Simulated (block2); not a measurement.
# DMRG/STO-6G run of KF (SMILES [F][K]), part 2 of 2

block2 0.5.4. Earlier steps stand in the parts before.

**3. The doublet cation: a single-point energy at DMRG/STO-6G**

prepare.py reads:

```python
import numpy as np
from pyscf import ao2mo, cc, dft, gto, lo, mcscf, mp, scf
from pyscf.tools import fcidump

geom = """
F      0.946100    -0.362400     0.470400
K     -0.916600     0.302200    -0.466300
"""
mol = gto.M(
    atom=geom,
    basis="sto-6g",
    charge=1,
    spin=1,
    verbose=3,
)
print("nao = %d" % (mol.nao))
mf = scf.ROHF(mol)
mf.conv_tol = 1e-10
mf.max_cycle = 200
mf.kernel()
if not mf.converged:
    mf = mf.newton().run(mf.mo_coeff, mf.mo_occ)
print(f"E(SCF) = {mf.e_tot:.10f}")
# single-reference ladder for comparison
ref = scf.UHF(mol).run(mf.make_rdm1(), conv_tol=1e-10)
pt = mp.MP2(ref, frozen=6).run()
mycc = cc.CCSD(ref, frozen=6)
mycc.max_cycle = 150
mycc.kernel()
print("E(MP2) = %.10f" % (pt.e_tot))
if mycc.converged:
    print("CCSD total energy = %.10f" % (mycc.e_tot))
    print(f"CCSD(T) total energy = {mycc.e_tot + mycc.ccsd_t():.10f}")
# a few density functionals on the same geometry and basis
ks = dft.UKS(mol, xc="hse06").set(conv_tol=1e-9, verbose=3).run(mf.make_rdm1())
if ks.converged:
    print("E(HSE06) = %.8f" % (ks.e_tot))
ks = dft.UKS(mol, xc="pbe0").set(conv_tol=1e-9, verbose=3).run(mf.make_rdm1())
if ks.converged:
    print("E(PBE0) = %.8f" % (ks.e_tot))
ks = dft.UKS(mol, xc="b3lyp").set(conv_tol=1e-9, verbose=3).run(mf.make_rdm1())
if ks.converged:
    print(f"E(B3LYP) = {ks.e_tot:.8f}")
ks = dft.UKS(mol, xc="tpssh").set(conv_tol=1e-9, verbose=3).run(mf.make_rdm1())
if ks.converged:
    print("E(TPSSh) = %.8f" % (ks.e_tot))
# split localisation
mo = mf.mo_coeff.copy()
for a, b in ((6, 13), (14, 18)):
    if b - a > 1:
        mo[:, a:b] = lo.Boys(mol, mo[:, a:b]).kernel()
mf.mo_coeff = mo
# write the integrals of the correlated orbitals
cas = mcscf.CASCI(mf, 12, 15)
h1, ecore = cas.get_h1eff()
fcidump.from_integrals("FCIDUMP", h1, cas.get_h2eff(), 12, 15, nuc=ecore, ms=1)
# exact diagonalisation in the same space
ci = mcscf.CASCI(mf, 12, (8, 7))
ci.fix_spin_(ss=0.75)
ci.fcisolver.conv_tol = 1e-10
ci.fcisolver.max_cycle = 200
ci.kernel()
print("FCI energy = %.10f" % (ci.e_tot))
```

dmrg.conf reads:

```
sym c1
orbitals FCIDUMP
nelec 15
spin 1
irrep 1
occ 2 2 2 2 2 2 2 1 0 0 0 0
cbias 0.3
schedule
0 75 1E-09 1E-04
2 100 1E-09 1E-05
4 100 1E-10 0.0
end
maxiter 10
sweep_tol 1E-06
fiedler
mem 2g
num_thrds 1
prefix ./tmp
outputlevel 2
```

Run with:

```sh
python prepare.py && block2main dmrg.conf
```

The program printed:

```text
$ python prepare.py
nao = 18
converged SCF energy = -696.055191616938
E(SCF) = -696.0551916169
converged SCF energy = -696.055286662621  <S^2> = 0.7501848  2S+1 = 2.0001848
E(UMP2) = -696.068143522792  E_corr = -0.0128568601706211
E(SCS-UMP2) = -696.067954042021  E_corr = -0.0126673793992248
E(UCCSD) = -696.0697464107551  E_corr = -0.01445974813356788
E(MP2) = -696.0681435228
CCSD total energy = -696.0697464108
UCCSD(T) correction = -0.000402546338758895
CCSD(T) total energy = -696.0701489571
converged SCF energy = -696.833445564267  <S^2> = 0.750178  2S+1 = 2.000178
E(HSE06) = -696.83344556
converged SCF energy = -696.806594039396  <S^2> = 0.75017833  2S+1 = 2.0001783
E(PBE0) = -696.80659404
converged SCF energy = -697.036117996051  <S^2> = 0.75021606  2S+1 = 2.000216
E(B3LYP) = -697.03611800
converged SCF energy = -697.083053928972  <S^2> = 0.75017408  2S+1 = 2.0001741
E(TPSSh) = -697.08305393
CASCI E = -696.080799952074  E(CI) = -66.4022192509902  S^2 = 0.7500000
FCI energy = -696.0807999521

$ block2main dmrg.conf

********************************** INPUT START **********************************
sym                                                             c1
orbitals                                                   FCIDUMP
nelec                                                           15
spin                                                             1
irrep                                                            1
occ                                        2 2 2 2 2 2 2 1 0 0 0 0
cbias                                                          0.3
maxiter                                                         10
sweep_tol                                                    1E-06
fiedler
mem                                                             2g
num_thrds                                                        1
prefix                                                       ./tmp
outputlevel                                                      2
schedule                  Sweep   0-   1 : Mmps =    75 Noise =    0.0001 DavTol =     1e-09
                          Sweep   2-   3 : Mmps =   100 Noise =     1e-05 DavTol =     1e-09
                          Sweep   4-   9 : Mmps =   100 Noise =         0 DavTol =     1e-10
********************************** INPUT END   **********************************

SPIN ADAPTED - REAL DOMAIN - DOUBLE PREC
qc mpo type =  QCTypes.Conventional
 UseMainStack = 0 MinDiskUsage = 1 MinMemUsage = 0 IBuf = 0 OBuf = 0
 FPCompression: prec = 1.00e-16 chunk = 1024
 IMain = 0 B / 134 MB DMain = 0 B / 687 MB ISeco = 0 B / 57.2 MB DSeco = 0 B / 1.01 GB
 OpenMP = 1 TBB = 0 BLIS = 0 MKL = NONE  SeqType = Tasked AlignType = None MKLIntLen = 4
 THREADING = 2 layers : Global | Operator BatchedGEMM
 NUMBER : Global = 1 Operator = 1 Quanta = 0 MKL = 1
 COMPLEX = 1 SINGLE-PREC = 1 KSYMM = 0
using fiedler reorder =  [ 6  5  1  7 11 10  8  9  3  2  0  4]
read integral finished 0.006499114446341991
integral sym error =            0
MinMPOMemUsage =  False
MPS =  CCRRRRRRRRRR 0 2 < N=15 S=1/2 PG=0 >
GS INIT MPS BOND DIMS =       1     3    10    35    80    85    84    86    86    56    15     4     1
pre-mpo memory usage =  155 MB
build mpo start ...
build mpo finished ... Tread = 0.000 Twrite = 0.000 T = 0.008
simpl mpo start ...
simpl mpo finished ... Tread = 0.000 Twrite = 0.000 T = 0.025
GS MPO BOND DIMS =      17    24    35    50    69    92    69    50    35    24    17     1
build 1pdm mpo 0.06144228531047702
build identity mpo 0.06233477918431163
memory usage =  166 MB
para mpo finished 0.06285724230110645
Environment initialization | Nsites =    12 | Center =     0
 INIT-R <-- Site =    9 ..  Bmem =   280 B Rmem =   280 B T = 0.00
 INIT-R <-- Site =    8 ..  Bmem = 3.29 KB Rmem = 3.29 KB T = 0.00
 INIT-R <-- Site =    7 ..  Bmem = 46.9 KB Rmem = 46.9 KB T = 0.00
 INIT-R <-- Site =    6 ..  Bmem =  732 KB Rmem =  280 KB T = 0.01
 INIT-R <-- Site =    5 ..  Bmem = 4.51 MB Rmem =  980 KB T = 0.03
 INIT-R <-- Site =    4 ..  Bmem = 6.07 MB Rmem =  559 KB T = 0.02
 INIT-R <-- Site =    3 ..  Bmem = 5.04 MB Rmem =  401 KB T = 0.02
 INIT-R <-- Site =    2 ..  Bmem = 3.60 MB Rmem =  296 KB T = 0.01
 INIT-R <-- Site =    1 ..  Bmem = 2.46 MB Rmem =  115 KB T = 0.01
 INIT-R <-- Site =    0 ..  Bmem =  866 KB Rmem = 7.23 KB T = 0.00
Time init sweep =        0.114 | MaxBmem = 6.07 MB | MaxRmem =  559 KB
 | Tread = 0.000 | Twrite = 0.004 | Tfpread = 0.000 | Tfpwrite = 0.003 | data = 2.52 MB | cpsd = 1.93 MB | Tasync = 0.000

env init finished 0.17783573921769857

Sweep =    0 | Direction =  forward | Bond dimension =   75 | Noise =  1.00e-04 | Dav threshold =  1.00e-09
 --> Site =    0-   1 .. Mmps =    3 Ndav =  25 E =   -689.9432889342 Error = 0.00e+00 FLOPS = 1.35e+08 Tdav = 0.00 T = 0.00
 --> Site =    1-   2 .. Mmps =   10 Ndav =  27 E =   -691.4046585942 Error = 0.00e+00 FLOPS = 1.08e+09 Tdav = 0.01 T = 0.02
 --> Site =    2-   3 .. Mmps =   35 Ndav =  25 E =   -692.0460896722 Error = 0.00e+00 FLOPS = 1.76e+09 Tdav = 0.07 T = 0.09
 --> Site =    3-   4 .. Mmps =   75 Ndav = 101 E =   -693.2684346678 Error = 2.18e-08 FLOPS = 2.03e+09 Tdav = 1.62 T = 1.65
 --> Site =    4-   5 .. Mmps =   75 Ndav =  45 E =   -694.3879167596 Error = 2.92e-08 FLOPS = 2.65e+09 Tdav = 1.78 T = 1.83
 --> Site =    5-   6 .. Mmps =   75 Ndav =  19 E =   -695.2662053114 Error = 7.41e-08 FLOPS = 2.94e+09 Tdav = 0.75 T = 0.81
 --> Site =    6-   7 .. Mmps =   75 Ndav =  17 E =   -696.0749149507 Error = 3.94e-07 FLOPS = 2.81e+09 Tdav = 0.46 T = 0.54
 --> Site =    7-   8 .. Mmps =   75 Ndav =   7 E =   -696.0797537677 Error = 1.38e-05 FLOPS = 2.34e+09 Tdav = 0.06 T = 0.09
 --> Site =    8-   9 .. Mmps =   75 Ndav =   4 E =   -696.0797064832 Error = 1.96e-07 FLOPS = 1.74e+09 Tdav = 0.01 T = 0.02
 --> Site =    9-  10 .. Mmps =   69 Ndav =   1 E =   -696.0797064771 Error = 9.08e-15 FLOPS = 9.16e+08 Tdav = 0.00 T = 0.01
 --> Site =   10-  11 .. Mmps =   18 Ndav =   1 E =   -696.0797064771 Error = 2.83e-15 FLOPS = 7.24e+08 Tdav = 0.00 T = 0.01
Time elapsed =      5.056 | E =    -696.0797537677 | DW = 1.37995e-05
Time sweep =        5.056 | 11.0 GFLOP/SWP
 | Dmem = 1.04 MB (14%) | Imem = 115 KB (96%) | Hmem = 6.60 MB | Wmem = 79.8 KB | Pmem = 639 KB
 | Tread = 0.004 | Twrite = 0.004 | Tfpread = 0.004 | Tfpwrite = 0.003 | Tmporead = 0.000
 | data = 2.55 MB | cpsd = 2.00 MB | Tasync = 0.000
 | Trot = 0.013 | Tctr = 0.008 | Tint = 0.004 | Tmid = 0.017 | Tdctr = 0.003 | Tdiag = 0.013 | Tinfo = 0.014
 | Teff = 0.140 | Tprt = 0.074 | Teig = 4.756 | Tblk = 4.995 | Tmve = 0.061 | Tdm = 0.003 | Tsplt = 0.006 | Tsvd = 0.000 | Torth = 0.000

Sweep =    1 | Direction = backward | Bond dimension =   75 | Noise =  1.00e-04 | Dav threshold =  1.00e-09
 <-- Site =   10-  11 .. Mmps =    3 Ndav =   1 E =   -696.0797064771 Error = 0.00e+00 FLOPS = 6.88e+08 Tdav = 0.00 T = 0.00
 <-- Site =    9-  10 .. Mmps =    9 Ndav =   1 E =   -696.0797064771 Error = 0.00e+00 FLOPS = 9.64e+08 Tdav = 0.00 T = 0.01
 <-- Site =    8-   9 .. Mmps =   22 Ndav =   2 E =   -696.0797064832 Error = 0.00e+00 FLOPS = 1.68e+09 Tdav = 0.00 T = 0.01
 <-- Site =    7-   8 .. Mmps =   75 Ndav =   5 E =   -696.0797467588 Error = 2.49e-08 FLOPS = 2.46e+09 Tdav = 0.03 T = 0.05
 <-- Site =    6-   7 .. Mmps =   75 Ndav =  10 E =   -696.0797680008 Error = 2.44e-07 FLOPS = 3.26e+09 Tdav = 0.33 T = 0.38
 <-- Site =    5-   6 .. Mmps =   75 Ndav =  16 E =   -696.0798106104 Error = 2.14e-07 FLOPS = 3.21e+09 Tdav = 0.79 T = 0.87
 <-- Site =    4-   5 .. Mmps =   75 Ndav =   9 E =   -696.0798198547 Error = 6.01e-08 FLOPS = 3.42e+09 Tdav = 0.32 T = 0.38
 <-- Site =    3-   4 .. Mmps =   75 Ndav =  16 E =   -696.0807486024 Error = 2.20e-08 FLOPS = 2.55e+09 Tdav = 0.16 T = 0.19
 <-- Site =    2-   3 .. Mmps =   75 Ndav =   1 E =   -696.0807485655 Error = 3.05e-09 FLOPS = 1.53e+09 Tdav = 0.00 T = 0.02
 <-- Site =    1-   2 .. Mmps =   75 Ndav =   1 E =   -696.0807485631 Error = 4.79e-13 FLOPS = 1.05e+09 Tdav = 0.00 T = 0.01
 <-- Site =    0-   1 .. Mmps =   18 Ndav =   1 E =   -696.0807485631 Error = 1.64e-17 FLOPS = 8.24e+08 Tdav = 0.00 T = 0.01
Time elapsed =      6.981 | E =    -696.0807486024 | DE = -9.95e-04 | DW = 2.43994e-07
Time sweep =        1.924 | 4.86 GFLOP/SWP
 | Dmem = 1.07 MB (16%) | Imem = 99.4 KB (96%) | Hmem = 6.18 MB | Wmem = 89.5 KB | Pmem = 650 KB
 | Tread = 0.004 | Twrite = 0.004 | Tfpread = 0.003 | Tfpwrite = 0.003 | Tmporead = 0.000
 | data = 2.78 MB | cpsd = 2.12 MB | Tasync = 0.000
 | Trot = 0.014 | Tctr = 0.002 | Tint = 0.002 | Tmid = 0.012 | Tdctr = 0.002 | Tdiag = 0.013 | Tinfo = 0.010
 | Teff = 0.122 | Tprt = 0.094 | Teig = 1.642 | Tblk = 1.876 | Tmve = 0.047 | Tdm = 0.003 | Tsplt = 0.006 | Tsvd = 0.000 | Torth = 0.000

Sweep =    2 | Direction =  forward | Bond dimension =  100 | Noise =  1.00e-05 | Dav threshold =  1.00e-09
 --> Site =    0-   1 .. Mmps =    3 Ndav =   1 E =   -696.0807485631 Error = 0.00e+00 FLOPS = 7.15e+08 Tdav = 0.00 T = 0.00
 --> Site =    1-   2 .. Mmps =   10 Ndav =   1 E =   -696.0807485631 Error = 0.00e+00 FLOPS = 1.05e+09 Tdav = 0.00 T = 0.01
 --> Site =    2-   3 .. Mmps =   34 Ndav =   2 E =   -696.0807485658 Error = 0.00e+00 FLOPS = 1.66e+09 Tdav = 0.00 T = 0.02
 --> Site =    3-   4 .. Mmps =  100 Ndav =   3 E =   -696.0807486026 Error = 1.34e-12 FLOPS = 2.61e+09 Tdav = 0.03 T = 0.05
 --> Site =    4-   5 .. Mmps =  100 Ndav =  19 E =   -696.0807842850 Error = 1.94e-08 FLOPS = 3.56e+09 Tdav = 0.97 T = 1.03
 --> Site =    5-   6 .. Mmps =  100 Ndav =   5 E =   -696.0807879803 Error = 3.82e-07 FLOPS = 3.52e+09 Tdav = 0.32 T = 0.39
 --> Site =    6-   7 .. Mmps =  100 Ndav =   4 E =   -696.0807882969 Error = 3.42e-07 FLOPS = 3.53e+09 Tdav = 0.21 T = 0.32
 --> Site =    7-   8 .. Mmps =  100 Ndav =   4 E =   -696.0807878102 Error = 2.08e-06 FLOPS = 2.69e+09 Tdav = 0.04 T = 0.08
 --> Site =    8-   9 .. Mmps =  100 Ndav =   3 E =   -696.0807803218 Error = 1.64e-08 FLOPS = 1.98e+09 Tdav = 0.01 T = 0.04
 --> Site =    9-  10 .. Mmps =   81 Ndav =   2 E =   -696.0807803423 Error = 1.81e-14 FLOPS = 1.19e+09 Tdav = 0.00 T = 0.02
 --> Site =   10-  11 .. Mmps =   17 Ndav =   1 E =   -696.0807803423 Error = 4.37e-15 FLOPS = 8.25e+08 Tdav = 0.00 T = 0.01
Time elapsed =      8.936 | E =    -696.0807882969 | DE = -3.97e-05 | DW = 2.07831e-06
Time sweep =        1.956 | 5.17 GFLOP/SWP
 | Dmem = 1.79 MB (13%) | Imem = 104 KB (96%) | Hmem = 8.42 MB | Wmem = 121 KB | Pmem = 853 KB
 | Tread = 0.005 | Twrite = 0.006 | Tfpread = 0.004 | Tfpwrite = 0.005 | Tmporead = 0.000
 | data = 4.33 MB | cpsd = 3.32 MB | Tasync = 0.000
 | Trot = 0.024 | Tctr = 0.007 | Tint = 0.005 | Tmid = 0.021 | Tdctr = 0.003 | Tdiag = 0.013 | Tinfo = 0.017
 | Teff = 0.139 | Tprt = 0.116 | Teig = 1.591 | Tblk = 1.872 | Tmve = 0.083 | Tdm = 0.005 | Tsplt = 0.009 | Tsvd = 0.000 | Torth = 0.000

Sweep =    3 | Direction = backward | Bond dimension =  100 | Noise =  1.00e-05 | Dav threshold =  1.00e-09
 <-- Site =   10-  11 .. Mmps =    3 Ndav =   1 E =   -696.0807803423 Error = 0.00e+00 FLOPS = 7.54e+08 Tdav = 0.00 T = 0.00
 <-- Site =    9-  10 .. Mmps =   10 Ndav =   1 E =   -696.0807803423 Error = 0.00e+00 FLOPS = 1.09e+09 Tdav = 0.00 T = 0.02
 <-- Site =    8-   9 .. Mmps =   31 Ndav =   2 E =   -696.0807803686 Error = 0.00e+00 FLOPS = 1.95e+09 Tdav = 0.01 T = 0.02
 <-- Site =    7-   8 .. Mmps =  100 Ndav =   5 E =   -696.0807945149 Error = 8.38e-11 FLOPS = 2.65e+09 Tdav = 0.06 T = 0.09
 <-- Site =    6-   7 .. Mmps =  100 Ndav =   4 E =   -696.0807969435 Error = 3.83e-08 FLOPS = 3.54e+09 Tdav = 0.25 T = 0.32
 <-- Site =    5-   6 .. Mmps =  100 Ndav =   4 E =   -696.0807983592 Error = 5.66e-08 FLOPS = 3.77e+09 Tdav = 0.40 T = 0.53
 <-- Site =    4-   5 .. Mmps =  100 Ndav =   3 E =   -696.0807983989 Error = 1.98e-08 FLOPS = 3.77e+09 Tdav = 0.22 T = 0.32
 <-- Site =    3-   4 .. Mmps =  100 Ndav =   3 E =   -696.0807983762 Error = 1.59e-09 FLOPS = 2.85e+09 Tdav = 0.04 T = 0.09
 <-- Site =    2-   3 .. Mmps =  100 Ndav =   1 E =   -696.0807983736 Error = 9.36e-11 FLOPS = 1.84e+09 Tdav = 0.00 T = 0.03
 <-- Site =    1-   2 .. Mmps =   81 Ndav =   1 E =   -696.0807983735 Error = 1.67e-14 FLOPS = 1.20e+09 Tdav = 0.00 T = 0.02
 <-- Site =    0-   1 .. Mmps =   17 Ndav =   1 E =   -696.0807983735 Error = 8.90e-15 FLOPS = 8.72e+08 Tdav = 0.00 T = 0.01
Time elapsed =     10.374 | E =    -696.0807983989 | DE = -1.01e-05 | DW = 5.65581e-08
Time sweep =        1.437 | 3.32 GFLOP/SWP
 | Dmem = 1.92 MB (15%) | Imem = 112 KB (97%) | Hmem = 11.1 MB | Wmem = 157 KB | Pmem = 1.11 MB
 | Tread = 0.018 | Twrite = 0.006 | Tfpread = 0.005 | Tfpwrite = 0.005 | Tmporead = 0.000
 | data = 4.68 MB | cpsd = 3.49 MB | Tasync = 0.000
 | Trot = 0.026 | Tctr = 0.003 | Tint = 0.003 | Tmid = 0.015 | Tdctr = 0.014 | Tdiag = 0.014 | Tinfo = 0.013
 | Teff = 0.169 | Tprt = 0.176 | Teig = 0.996 | Tblk = 1.367 | Tmve = 0.069 | Tdm = 0.006 | Tsplt = 0.010 | Tsvd = 0.000 | Torth = 0.000

Sweep =    4 | Direction =  forward | Bond dimension =  100 | Noise =  0.00e+00 | Dav threshold =  1.00e-10
 --> Site =    0-   1 .. Mmps =    3 Ndav =   1 E =   -696.0807983735 Error = 0.00e+00 FLOPS = 7.21e+08 Tdav = 0.00 T = 0.00
 --> Site =    1-   2 .. Mmps =   10 Ndav =   1 E =   -696.0807983735 Error = 0.00e+00 FLOPS = 1.22e+09 Tdav = 0.00 T = 0.01
 --> Site =    2-   3 .. Mmps =   34 Ndav =   2 E =   -696.0807983736 Error = 0.00e+00 FLOPS = 1.91e+09 Tdav = 0.01 T = 0.02
 --> Site =    3-   4 .. Mmps =  100 Ndav =   3 E =   -696.0807983763 Error = 4.09e-13 FLOPS = 2.88e+09 Tdav = 0.04 T = 0.06
 --> Site =    4-   5 .. Mmps =  100 Ndav =   4 E =   -696.0807984374 Error = 2.00e-08 FLOPS = 3.79e+09 Tdav = 0.30 T = 0.34
 --> Site =    5-   6 .. Mmps =  100 Ndav =   4 E =   -696.0807985223 Error = 3.41e-07 FLOPS = 3.75e+09 Tdav = 0.41 T = 0.46
 --> Site =    6-   7 .. Mmps =  100 Ndav =   4 E =   -696.0807973370 Error = 2.74e-07 FLOPS = 3.62e+09 Tdav = 0.25 T = 0.32
 --> Site =    7-   8 .. Mmps =  100 Ndav =   4 E =   -696.0807962377 Error = 2.15e-06 FLOPS = 2.71e+09 Tdav = 0.05 T = 0.08
 --> Site =    8-   9 .. Mmps =   49 Ndav =   4 E =   -696.0807843411 Error = 1.20e-16 FLOPS = 2.01e+09 Tdav = 0.02 T = 0.04
 --> Site =    9-  10 .. Mmps =   15 Ndav =   1 E =   -696.0807843411 Error = 1.22e-16 FLOPS = 8.72e+08 Tdav = 0.00 T = 0.01
 --> Site =   10-  11 .. Mmps =    4 Ndav =   1 E =   -696.0807843411 Error = 4.99e-19 FLOPS = 1.11e+08 Tdav = 0.00 T = 0.00
Time elapsed =     11.711 | E =    -696.0807985223 | DE = -1.23e-07 | DW = 2.14874e-06
Time sweep =        1.337 | 3.60 GFLOP/SWP
 | Dmem = 1.87 MB (16%) | Imem = 112 KB (97%) | Hmem = 11.1 MB | Wmem = 159 KB | Pmem = 0 B
 | Tread = 0.007 | Twrite = 0.005 | Tfpread = 0.006 | Tfpwrite = 0.004 | Tmporead = 0.000
 | data = 3.91 MB | cpsd = 2.94 MB | Tasync = 0.000
 | Trot = 0.025 | Tctr = 0.007 | Tint = 0.005 | Tmid = 0.021 | Tdctr = 0.003 | Tdiag = 0.014 | Tinfo = 0.016
 | Teff = 0.158 | Tprt = 0.000 | Teig = 1.074 | Tblk = 1.254 | Tmve = 0.083 | Tdm = 0.001 | Tsplt = 0.008 | Tsvd = 0.000 | Torth = 0.000

Final canonical form =  LLLLLLLLLLLC 10
DMRG Energy = -696.080798522298323
```

Run time: 24 s. Hardware: 1 thread of Arm Neoverse V2, shared host; peak memory 0.2 GiB.

**4. What came out**

This closing draws on all 2 parts.

Level: DMRG/STO-6G, 6 core orbitals frozen.

| quantity | value |
| --- | --- |
| run 1, DMRG/STO-6G: total energy | -696.16619 Eh |
| run 1, DMRG/STO-6G: T1 diagnostic of the CCSD step | 0.050 |
| doublet cation: total energy | -696.08080 Eh |
| vertical ionisation energy (to the doublet cation), in doubt | 2.323 eV |

**Reading.** The vertical ionisation energy comes to 2.32 eV (54 kcal/mol). This ionisation energy lies far from the orbital energy or is small for a neutral ground state: the minimal basis may be the cause, the hole may sit in another orbital, or the first species is not in its lowest state. In a minimal basis such a difference can be off by several eV, whatever the method. The T1 diagnostic (run 1, DMRG/STO-6G) of 0.050 is above the customary mark for such species, so a single reference may not serve.
